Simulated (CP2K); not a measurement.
**C3H5ClSi (SMILES C=C1[SiH2]C1Cl) at PM3**

What is the vertical ionisation energy of C3H5ClSi at PM3? 

The results are computed with CP2K 2026.2.

2 further runs of the same task are left out: 2 set aside as unsound or not needed.

## Step 1: The system as given

C3H5ClSi: 10 atoms, total charge 0, spin state singlet. As SMILES, `C=C1[SiH2]C1Cl`. The shape is that of a GFN2-xTB optimisation.

Bond lengths: C1–C2 1.316 Å, C2–Si3 1.861 Å, C2–C4 1.496 Å, Si3–C4 1.918 Å, C4–Cl5 1.778 Å, C1–H6 1.078 Å, C1–H7 1.081 Å, Si3–H8 1.452 Å, Si3–H9 1.449 Å, C4–H10 1.085 Å. Some angles: C1–C2–Si3 153.4°, C1–C2–C4 136.4°, Si3–C2–C4 68.7°, C2–Si3–C4 46.6°, C2–C4–Si3 64.7°, C2–C4–Cl5 116.6°, Si3–C4–Cl5 124.1°, C2–C1–H6 122.1°, C2–C1–H7 121.6°, C2–Si3–H8 119.8°.

## Step 2: Energy and gradient at PM3

Contents of molecule.inp:

```
&GLOBAL
    PROJECT_NAME molecule
    RUN_TYPE ENERGY_FORCE
    PRINT_LEVEL MEDIUM
&END GLOBAL

&FORCE_EVAL
    METHOD QUICKSTEP
    &DFT
        &QS
            METHOD PM3
            EPS_DEFAULT 1.0E-10
            &SE
                &COULOMB
                    CUTOFF [angstrom] 50
                    RC_RANGE [angstrom] 0
                &END COULOMB
                &EXCHANGE
                    CUTOFF [angstrom] 50
                    RC_RANGE [angstrom] 0
                &END EXCHANGE
            &END SE
        &END QS
        &POISSON
            PERIODIC NONE
            POISSON_SOLVER ANALYTIC
        &END POISSON
        &SCF
            SCF_GUESS ATOMIC
            EPS_SCF 1.0E-06
            MAX_SCF 80
            &DIAGONALIZATION
                ALGORITHM STANDARD
            &END DIAGONALIZATION
            &MIXING
                METHOD DIRECT_P_MIXING
                ALPHA 0.4
            &END MIXING
        &END SCF
        &PRINT
            &MOMENTS
                PERIODIC F
                REFERENCE COM
                MAX_MOMENT 1
            &END MOMENTS
            &MO ON
                ENERGIES T
                OCCUPATION_NUMBERS T
                NDIGITS 6
                &EACH
                    QS_SCF 0
                &END EACH
                ADD_LAST NUMERIC
            &END MO
            &HIRSHFELD OFF
            &END HIRSHFELD
        &END PRINT
    &END DFT
    &SUBSYS
        &CELL
            ABC 12.5 14.3 13.5
            PERIODIC NONE
        &END CELL
        &COORD
            UNIT bohr
            C     -0.1723241     3.2892951     0.4803684
            C      0.1864026     0.8332180     0.3303997
            Si     0.0918974    -2.4415073     1.6083459
            C      0.3875072    -1.0838335    -1.7383969
            Cl    -2.0884308    -1.1102519    -4.0086949
            H     -0.3793058     4.2451564     2.2682005
            H     -0.2513525     4.4635898    -1.1899794
            H      2.3792030    -3.5831475     2.6026631
            H     -2.3302213    -3.4570461     2.3834549
            H      2.1766621    -1.1554352    -2.7363801
        &END COORD
        &TOPOLOGY
            &CENTER_COORDINATES
            &END CENTER_COORDINATES
        &END TOPOLOGY
    &END SUBSYS
    &PRINT
        &FORCES ON
        &END FORCES
    &END PRINT
&END FORCE_EVAL
```

On the command line:

```console
$ OMP_NUM_THREADS=1 cp2k.psmp -i molecule.inp > molecule.out 2>&1
```

The log of the run:

```text
CP2K| version string:                                       CP2K version 2026.2
[...]
 GLOBAL| Method name                                                        CP2K
[...]
 GLOBAL| Run type                                                   ENERGY_FORCE
[...]
                             - Atoms:                                         10
[...]
                             - Spherical basis functions:                     25
[...]
 Number of electrons:                                                         28
[...]
     1 P_Mix/Diag. 0.40E+00    0.0     0.90212300       -23.7756209041 -2.38E+01
[...]
    17 DIIS/Diag.  0.30E-06    0.0     0.00000052       -30.1186971224 -7.64E-12
  *** SCF run converged in    17 steps ***
  Core-core repulsion energy [eV]:                           1739.74868776855237
  Core Hamiltonian energy [eV]:                             -1217.30556492117694
  Two-electron integral energy [eV]:                        -2684.02910300720987
  Electronic energy [eV]:                                   -2559.32011642478165
  Total energy [eV]:                                         -819.57142865622950
  Atomic reference energy [eV]:                               821.52513362778427
  Heat of formation [kcal/mol]:                                45.05351051554006
[...]
 SE_DIPOLE| Moment [Debye]         -0.78350546       0.06905066      -1.34331720
 SE_DIPOLE| Derivative [a.u.]       0.00000000       0.00000000       0.00000000
 ENERGY| Total FORCE_EVAL ( QS ) energy [hartree]            -30.118697122373561
 FORCES| Atomic forces [hartree/bohr]
 FORCES|   Atom     x               y               z               |f|
 FORCES|      1  5.96355823E-03 -1.32976502E-02 -4.33663687E-03   1.52051947E-02
 FORCES|      2 -8.39074433E-03 -3.08651753E-02 -2.89638679E-03   3.21162373E-02
 FORCES|      3  3.11795882E-03  3.19050803E-02 -3.25108047E-02   4.56575102E-02
 FORCES|      4 -1.61033623E-02  1.15016465E-02  1.85659932E-02   2.71348900E-02
 FORCES|      5  9.00101845E-03  2.12937251E-04  1.36953118E-02   1.63897907E-02
 FORCES|      6 -7.34549909E-04  2.74093716E-03  3.63069308E-03   4.60806166E-03
 FORCES|      7 -8.50877669E-04  4.07950023E-03 -1.94691628E-03   4.59965194E-03
 FORCES|      8  5.33206295E-03 -2.67571787E-03  5.04191348E-03   7.81097004E-03
 FORCES|      9 -6.59195202E-03 -2.51423766E-03  4.29711647E-03   8.26077674E-03
 FORCES|     10  9.25688780E-03 -1.08732037E-03 -3.54028337E-03   9.97024792E-03
 FORCES| Sum    -3.13984949E-16 -3.88578059E-16  2.77555756E-16
 FORCES| Total atomic force                                       5.71503853E-16
[...]
```

Run time: 0.86 s. Hardware: 1 thread of Intel Xeon 6975P-C (Granite Rapids), shared host; peak memory 0.18 GiB.

## Step 3: The doublet cation, same level

Contents of job.inp:

```
&FORCE_EVAL
 METHOD Quickstep
 &DFT
  CHARGE 1
  MULTIPLICITY 2
  UNRESTRICTED_KOHN_SHAM T
  &QS
   METHOD PM3
   EPS_DEFAULT 1.0E-10
   &SE
    &COULOMB
     CUTOFF [angstrom] 50
     RC_RANGE [angstrom] 0
    &END COULOMB
    &EXCHANGE
     CUTOFF [angstrom] 50
     RC_RANGE [angstrom] 0
    &END EXCHANGE
   &END SE
  &END QS
  &POISSON
   PERIODIC NONE
   POISSON_SOLVER ANALYTIC
  &END POISSON
  &SCF
   SCF_GUESS ATOMIC
   EPS_SCF 1.0E-06
   MAX_SCF 100
   ADDED_MOS 2
   &DIAGONALIZATION
    ALGORITHM STANDARD
   &END DIAGONALIZATION
   &MIXING
    METHOD DIRECT_P_MIXING
    ALPHA 0.4
   &END MIXING
  &END SCF
  &PRINT
   &MOMENTS
    PERIODIC F
    REFERENCE COM
    MAX_MOMENT 1
   &END MOMENTS
   &MO ON
    ENERGIES T
    OCCUPATION_NUMBERS T
    NDIGITS 6
    &EACH
     QS_SCF 0
    &END EACH
    ADD_LAST NUMERIC
   &END MO
   &HIRSHFELD OFF
   &END HIRSHFELD
  &END PRINT
 &END DFT
 &SUBSYS
  &CELL
   ABC [angstrom] 12.5 14.3 13.5
   PERIODIC NONE
  &END CELL
  &COORD
   UNIT bohr
   C     -0.1723241     3.2892951     0.4803684
   C      0.1864026     0.8332180     0.3303997
   Si     0.0918974    -2.4415073     1.6083459
   C      0.3875072    -1.0838335    -1.7383969
   Cl    -2.0884308    -1.1102519    -4.0086949
   H     -0.3793058     4.2451564     2.2682005
   H     -0.2513525     4.4635898    -1.1899794
   H      2.3792030    -3.5831475     2.6026631
   H     -2.3302213    -3.4570461     2.3834549
   H      2.1766621    -1.1554352    -2.7363801
  &END COORD
  &TOPOLOGY
   &CENTER_COORDINATES
   &END CENTER_COORDINATES
  &END TOPOLOGY
 &END SUBSYS
 &PRINT
  &FORCES ON
  &END FORCES
 &END PRINT
&END FORCE_EVAL
&GLOBAL
 PROJECT job
 RUN_TYPE ENERGY_FORCE
 PRINT_LEVEL MEDIUM
&END GLOBAL
```

On the command line:

```console
$ OMP_NUM_THREADS=1 cp2k.psmp job.inp > job.out
```

The log of the run:

```text
CP2K| version string:                                       CP2K version 2026.2
[...]
 GLOBAL| Method name                                                        CP2K
[...]
 GLOBAL| Run type                                                   ENERGY_FORCE
[...]
                             - Atoms:                                         10
[...]
                             - Spherical basis functions:                     25
[...]
 Number of electrons:                                                         14
[...]
     1 P_Mix/Diag. 0.40E+00    0.0     0.44521654       -23.3270507873 -2.33E+01
[...]
    42 DIIS/Diag.  0.19E-06    0.0     0.00000083       -29.7913965848 -2.39E-12
  *** SCF run converged in    42 steps ***
  Core-core repulsion energy [eV]:                           1739.74868776855237
  Core Hamiltonian energy [eV]:                             -1182.06746826493463
  Two-electron integral energy [eV]:                        -2736.69269519116961
  Electronic energy [eV]:                                   -2550.41381586051921
  Total energy [eV]:                                         -810.66512809196729
  Atomic reference energy [eV]:                               821.52513362778427
  Heat of formation [kcal/mol]:                               250.43769695552893
[...]
 SE_DIPOLE| Moment [Debye]         -0.46562181       1.35058434      -1.04241437
 SE_DIPOLE| Derivative [a.u.]       0.00000000       0.00000000       0.00000000
 ENERGY| Total FORCE_EVAL ( QS ) energy [hartree]            -29.791396584802925
 FORCES| Atomic forces [hartree/bohr]
 FORCES|   Atom     x               y               z               |f|
 FORCES|      1  3.85426018E-03 -9.62126725E-03 -9.04341669E-04   1.04039386E-02
 FORCES|      2 -8.79067679E-03 -5.26663934E-02 -2.41663747E-02   5.86092028E-02
 FORCES|      3  1.98512390E-03  1.81599445E-02  9.42729254E-03   2.05571921E-02
 FORCES|      4 -4.27453213E-02  5.80185419E-02 -2.57013563E-02   7.65106098E-02
 FORCES|      5  3.07567325E-02 -4.82268197E-03  3.84092784E-02   4.94419611E-02
 FORCES|      6 -1.31416689E-03  3.52772597E-03  4.96990147E-03   6.23472580E-03
 FORCES|      7  9.54626379E-04  4.83766824E-03 -3.19328803E-03   5.87464330E-03
 FORCES|      8  5.46599456E-03 -4.23809836E-03  5.28052681E-04   6.93667167E-03
 FORCES|      9 -6.49881116E-03 -2.36870141E-03  1.06672049E-03   6.99879886E-03
 FORCES|     10  1.63322387E-02 -1.08267383E-02 -4.35884795E-04   1.95997520E-02
 FORCES| Sum    -2.81025203E-16 -1.80411242E-16  5.55111512E-17
 FORCES| Total atomic force                                       3.38533409E-16
[...]
```

Wall time 0.92 s (1 thread of Intel Xeon 6975P-C (Granite Rapids), shared host); peak memory 0.19 GiB.

## Step 4: What came out

At PM3:

| quantity | value |
| --- | --- |
| singlet C3H5ClSi: total energy | -30.11870 Eh |
| singlet C3H5ClSi: dipole moment | 1.56 D |
| singlet C3H5ClSi: HOMO energy | -9.26 eV |
| singlet C3H5ClSi: heat of formation at this unrelaxed shape | 45.1 kcal/mol |
| singlet C3H5ClSi: largest force on an atom | 2.348 eV/Å |
| doublet cation: total energy | -29.79140 Eh |
| doublet cation: HOMO energy (highest over α and β) | -14.60 eV |
| doublet cation: LUMO energy (lowest over α and β) | -8.58 eV |
| doublet cation: heat of formation at this unrelaxed shape | 250.4 kcal/mol |
| doublet cation: largest force on an atom | 3.934 eV/Å |
| vertical ionisation energy (to the doublet cation) | 8.906 eV |

In words: Removing an electron at fixed nuclei costs 8.91 eV (205 kcal/mol). The largest force (singlet C3H5ClSi) is 2.35 eV/Å: the shape isn't a stationary point for this species at this level.
